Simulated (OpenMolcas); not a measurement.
# A workflow on C5H10O2 (isopropyl acetate)

Wanted: the energy (HF/ANO-RCC-MB), then the excited states (CASSCF(8,8)/ANO-RCC-VDZ), then the vertical excitations (CASPT2(8,8)/ANO-RCC-VDZ) of C5H10O2 (isopropyl acetate). 

The results are computed with OpenMolcas 26.06.

### Step 1. The system as given

C5H10O2: 17 atoms, total charge 0, spin state singlet. As SMILES, `CC(=O)OC(C)C`. The coordinates come from a GFN2-xTB relaxation.

Bond lengths: C1–C2 1.508 Å, C2–O3 1.203 Å, C2–O4 1.334 Å, O4–C5 1.438 Å, C5–C6 1.525 Å, C5–C7 1.522 Å, C1–H8 1.087 Å, C1–H9 1.085 Å, C1–H10 1.087 Å, C5–H11 1.098 Å, C6–H12 1.088 Å, C6–H13 1.087 Å, C6–H14 1.086 Å, C7–H15 1.087 Å, C7–H16 1.086 Å, C7–H17 1.087 Å. Some angles: C1–C2–O3 125.0°, C1–C2–O4 110.7°, O3–C2–O4 124.3°, C2–O4–C5 117.7°, O4–C5–C6 109.7°, O4–C5–C7 107.0°, C6–C5–C7 112.3°, C2–C1–H8 109.4°, C2–C1–H9 109.6°, C2–C1–H10 109.4°.

### Step 2. The energy at HF/ANO-RCC-MB (DKH2) (run 1)

Contents of struct.xyz:

```xyz
17

C      2.260310     0.229540     1.609870
C      1.375610    -0.429280     0.581920
O      1.685730    -1.377260    -0.090400
O      0.190350     0.179520     0.521670
C     -0.774950    -0.325740    -0.416930
C     -0.514280     0.273260    -1.795060
C     -2.151320     0.039630     0.119270
H      1.778200     0.185760     2.583150
H      3.218700    -0.277840     1.645320
H      2.400690     1.275180     1.347610
H     -0.656000    -1.416130    -0.465500
H     -0.567820     1.358620    -1.745790
H      0.472970    -0.017630    -2.145280
H     -1.256580    -0.088490    -2.500660
H     -2.298610    -0.390590     1.106440
H     -2.919070    -0.338600    -0.549350
H     -2.243920     1.120060     0.193700
```

Contents of step1.inp:

```
>>> EXPORT MOLCAS_PRINT=2

&GATEWAY
  COORD
  struct.xyz
  BASIS
  ANO-RCC-MB
  GROUP
  NoSym

&SEWARD

&SCF
  PRORBITALS
  1 1
```

Started as:

```sh
$ export MOLCAS_MEM=1860
$ pymolcas step1.inp > step1.log
```

Standard output, cut to the lines that bear on the results:

```text
--- Start Module: gateway ---
[...]
--- Stop Module: gateway /rc=_RC_ALL_IS_WELL_ ---
--- Start Module: seward ---
[...]
      Basis functions           45
--- Stop Module: seward /rc=_RC_ALL_IS_WELL_ ---
[...]
--- Start Module: scf ---
[...]
       Convergence after  12 Iterations
[...]
::    Total SCF energy                               -344.6816975239
[...]
      Total spin, S                                     0.0000000000
[...]
      Total electronic charge=   56.000000
      Total            charge=   -0.000000
[...]
      Dipole Moment (debye):
      Origin of the operator (angstrom)=    0.2965   -0.1988    0.0740
                   X= -1.1371E+00               Y=  1.3012E+00               Z=  5.1364E-01           Total=  1.8028E+00
      Quadrupole Moment (debye*angstrom):
[...]
--- Stop Module: scf /rc=_RC_ALL_IS_WELL_ ---
[...]
```

Wall time 8.7 s (1 thread of Arm Neoverse V1, shared host); peak memory 0.41 GiB.

### Step 3. The vertical excitations at CASSCF(8,8)/ANO-RCC-VDZ (DKH2, RICD fitting, 3 states averaged) (run 2)

struct.xyz is that of step 2.

Contents of step2.inp:

```
&GATEWAY
  Coord=struct.xyz
  Basis=ANO-RCC-MB
  Group=NoSym

&SEWARD

&RASSCF
  FileOrb=$CurrDir/step1.ScfOrb
  Spin=1
  Nactel=8 0 0
  Inactive=24
  Ras2=8
  CIRoot=3 3 1
  OrbListing=Nothing
>>> COPY $Project.RunFile RUNFIL1
>>> COPY $Project.RasOrb INPORB

&GATEWAY
  Coord=struct.xyz
  Basis=ANO-RCC-VDZ
  Group=NoSym
  RICD

&SEWARD
>>> COPY $Project.RunFile RUNFIL2

&EXPBAS

&RASSCF
  FileOrb=$Project.ExpOrb
  Spin=1
  Nactel=8 0 0
  Inactive=24
  Ras2=8
  CIRoot=3 3 1
  OrbListing=Nothing
  OrbAppear=Compact
```

Started as:

```sh
$ export MOLCAS_MEM=1860
$ pymolcas step2.inp > step2.log
```

Standard output, cut to the lines that bear on the results:

```text
--- Start Module: gateway ---
[...]
--- Stop Module: gateway /rc=_RC_ALL_IS_WELL_ ---
[...]
      Basis functions           45
[...]
      Number of active orbitals                  8
[...]
      Spin quantum number                      0.0
[...]
      Active orbitals                            8
[...]
      Number of CSFs                          1764
[...]
      Number of root(s) required                 3
[...]
      Convergence after 35 iterations
[...]
      Natural orbitals and occupation numbers for root  1
      sym 1:   1.920481   1.974862   1.986258   1.988483   0.089311   0.015566   0.001247   0.023791
      Natural orbitals and occupation numbers for root  2
      sym 1:   1.999260   1.974978   0.999399   1.994712   1.003141   0.003888   0.001461   0.023161
      Natural orbitals and occupation numbers for root  3
      sym 1:   1.948427   1.969107   1.876902   1.120092   0.929407   0.123770   0.002470   0.029826
      ************************************************************************************************************************
      *                                                    Final results                                                     *
[...]
::    RASSCF root number  1 Total energy:   -344.75350906
::    RASSCF root number  2 Total energy:   -344.54727849
::    RASSCF root number  3 Total energy:   -344.42038432
[...]
      Basis functions           83
[...]
      Convergence after 22 iterations
[...]
      Natural orbitals and occupation numbers for root  1
      sym 1:   1.939912   1.973785   1.979782   1.978408   0.068654   0.019717   0.012817   0.026927
      Natural orbitals and occupation numbers for root  2
      sym 1:   1.983202   1.973716   0.998546   1.999194   1.002095   0.001452   0.015468   0.026328
      Natural orbitals and occupation numbers for root  3
      sym 1:   1.955113   1.970698   1.926508   1.095278   0.938256   0.073396   0.012253   0.028498
      ************************************************************************************************************************
      *                                                    Final results                                                     *
[...]
::    RASSCF root number  1 Total energy:   -345.10178962
::    RASSCF root number  2 Total energy:   -344.88319497
::    RASSCF root number  3 Total energy:   -344.76900751
[...]
      Total electronic charge=   56.000000
      Total            charge=   -0.000000
[...]
```

Run time: 22 s. Hardware: 1 thread of Arm Neoverse V1, shared host; peak memory 0.41 GiB.

The roots found:

```
excited state  energy (eV)
            1        5.948
            2        9.055
```

### Step 4. The excited states at CASPT2(8,8)/ANO-RCC-VDZ (DKH2, RICD fitting, ipea shift 0.25 Eh, pt2 variant MS, 3 states averaged) (run 3)

struct.xyz is that of step 3.

Contents of step3.inp:

```
* C5H10O2 CASPT2
>>> EXPORT MOLCAS_PRINT=2
&GATEWAY
Coord
struct.xyz
Basis
ANO-RCC-VDZ
Group
NoSym
RICD
&SEWARD
&RASSCF
FileOrb
$CurrDir/step2.RasOrb
Spin
1
Nactel
8 0 0
Inactive
24
Ras2
8
CIRoot
3 3 1
OrbListing
Nothing
OrbAppear
Compact
&CASPT2
Multistate
all
Imaginary
0.2
&RASSI
NrOfJobIphs
1 all
IphNames
JOBMIX
EJob
```

Started as:

```sh
$ export MOLCAS_MEM=1860
$ pymolcas step3.inp > step3.log
```

Standard output, cut to the lines that bear on the results:

```text
--- Start Module: gateway ---
[...]
--- Stop Module: gateway /rc=_RC_ALL_IS_WELL_ ---
[...]
      Basis functions           83
[...]
      Number of active orbitals                  8
[...]
      Spin quantum number                      0.0
[...]
      Active orbitals                            8
[...]
      Number of CSFs                          1764
[...]
      Number of root(s) required                 3
[...]
      Convergence after  6 iterations
[...]
      printout of CI-coefficients larger than  0.05 for root  1
      energy=    -345.101789
      conf/sym  11111111     Coeff  Weight
             1  22220000  -0.94153 0.88649
             2  222ud000  -0.13533 0.01831
            14  u222d000   0.19840 0.03936
            18  22202000   0.07814 0.00611
            29  22udud00   0.05434 0.00295
            48  u22d2000  -0.06075 0.00369
[...]
      Natural orbitals and occupation numbers for root  1
      sym 1:   1.939910   1.973785   1.979783   1.978407   0.068655   0.019716   0.012818   0.026927
      Natural orbitals and occupation numbers for root  2
      sym 1:   1.983201   1.973716   0.998549   1.999194   1.002092   0.001453   0.015468   0.026328
      Natural orbitals and occupation numbers for root  3
      sym 1:   1.955108   1.970698   1.926492   1.095284   0.938255   0.073411   0.012253   0.028498
      ************************************************************************************************************************
      *                                                    Final results                                                     *
[...]
::    RASSCF root number  1 Total energy:   -345.10178870
::    RASSCF root number  2 Total energy:   -344.88319514
[...]
      Total electronic charge=   56.000000
      Total            charge=   -0.000000
[...]
--- Start Module: caspt2 ---
[...]
::    MS-CASPT2 Root  3     Total energy:   -345.38920920
[...]
::    RASSI State    1     Total energy:    -345.69646715510055
::    RASSI State    2     Total energy:    -345.47582358477462
::    RASSI State    3     Total energy:    -345.38920920426051
[...]
  SPIN-FREE ENERGIES:
  (Shifted by EMIN (a.u.) =       -345.6964671551)
 SF State       Relative EMIN(au)   Rel lowest level(eV)    D:o, cm**(-1)
     1             0.0000000000        0.0000000000              0.0000
     2             0.2206435703        6.0040174148          48425.6663
     3             0.3072579508        8.3609147775          67435.3255
[...]
```

Run time: 18 s. Hardware: 1 thread of Arm Neoverse V1, shared host; peak memory 0.083 GiB.

The roots found:

```
excited state  energy (eV)  strength
            1        6.004    0.0021
            2        8.361    0.3490
```

### Step 5. Summary of results

| quantity | value |
| --- | --- |
| run 1, HF/ANO-RCC-MB: total energy | -344.68170 Eh |
| run 1, HF/ANO-RCC-MB: dipole moment | 1.80 D |
| run 1, HF/ANO-RCC-MB: HOMO energy | -12.88 eV |
| run 1, HF/ANO-RCC-MB: LUMO energy | 4.45 eV |
| run 1, HF/ANO-RCC-MB: HOMO–LUMO gap | 17.32 eV |
| run 2, CASSCF(8,8)/ANO-RCC-VDZ: energy of the lowest of 3 roots | -345.10179 Eh |
| run 2, CASSCF(8,8)/ANO-RCC-VDZ: dipole moment (CASSCF density) | 1.40 D |
| run 2, CASSCF(8,8)/ANO-RCC-VDZ: lowest excitation energy within this active space | 5.95 eV |
| run 3, CASPT2(8,8)/ANO-RCC-VDZ: energy of the lowest of 3 roots | -345.69647 Eh |
| run 3, CASPT2(8,8)/ANO-RCC-VDZ: dipole moment (CASSCF density) | 1.40 D |
| run 3, CASPT2(8,8)/ANO-RCC-VDZ: lowest excitation energy within this active space | 6.00 eV |

Mulliken charges (run 1, HF/ANO-RCC-MB) run from -0.52 on C1 to +0.52 on C2; they depend strongly on the basis. The brightest of the 2 transitions from the ground state lies at 8.36 eV (148 nm, f = 0.349); the lowest, at 6.00 eV, has f = 0.002.
